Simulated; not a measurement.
# HfMo: which structure is lowest, part 2 of 4

Aim: relax 2 candidate structures of HfMo by the same steps and rank them by energy.

DFT PBE, scalar-relativistic, plane waves, PAW.

### 6 Probe: one point at the start (candidate B)


The input, input.yaml:

```yaml
crystal:
  lattice:
    - [5.3635820802, 0.0, 0.0]
    - [-2.6817910401, 4.6449983368, 0.0]
    - [0.0, 0.0, 4.327435542]
  atoms:
    - { symbol: Hf, position: [0.5, 0.0, 0.0] }
    - { symbol: Hf, position: [0.5, 0.5, 0.0] }
    - { symbol: Hf, position: [0.0, 0.5, 0.0] }
    - { symbol: Mo, position: [0.0, 0.0, 0.0] }
    - { symbol: Mo, position: [0.3333333333, 0.6666666667, 0.5] }
    - { symbol: Mo, position: [0.6666666667, 0.3333333333, 0.5] }
basis:
  ecutwfc: 420
kpoints:
  mp_grid: { grid: [6, 6, 4] }
hamiltonian:
  xc: pbe
scf:
  occupations: { method: gaussian, width: 0.1 }
  lower_state_search: "off"
output:
  forces: true
  stress: true
  eigenvalues: true
```

On the command line:

```console
dft run input.yaml --threads 1 --pin off --max-ram 2560MiB --backend cpu --events-out ev --progress --plain --runs-dir out
```

What it wrote, cut to the lines that bear on the results:

```text
[...]
SCF converged after 7 iterations
Free energy (F): -62023.649738 eV
[...]
E sigma→0 (E₀):  -62023.641080 eV
Entropy (-TS):   -0.017315 eV (-2.886 meV/atom)
Fermi energy:    20.788209 eV
[...]
--- Forces (eV/Å), atoms counted from 1 ---
  atom   1  Hf    -0.00000000     0.00000000     0.00000000
  atom   2  Hf     0.00000000     0.00000000     0.00000000
  atom   3  Hf     0.00000000     0.00000000     0.00000000
  atom   4  Mo    -0.00000000    -0.00000000     0.00000000
  atom   5  Mo     0.00000000     0.00000000     0.00000000
  atom   6  Mo     0.00000000     0.00000000     0.00000000
[...]
--- Stress (GPa, compression-positive) ---
       37.392877      -0.000000       0.000000
        0.000000      37.392877       0.000000
        0.000000       0.000000      21.555128
  P = ⅓ Tr σ = 32.1136 GPa (321.136 kbar)
--- Band table (eV; the first three rows and the last of 21) ---
[...]
```

It took 10 s on 1 thread of Arm Neoverse V2, shared host; peak memory 0.44 GiB.

The probe gives pressure 32.1 GPa, largest force 0.00 eV/Å, gap on this mesh none (metal). Stress or forces are large, so a loose relaxation on a coarse mesh comes first.

(Part 2 of 4 ends here.)
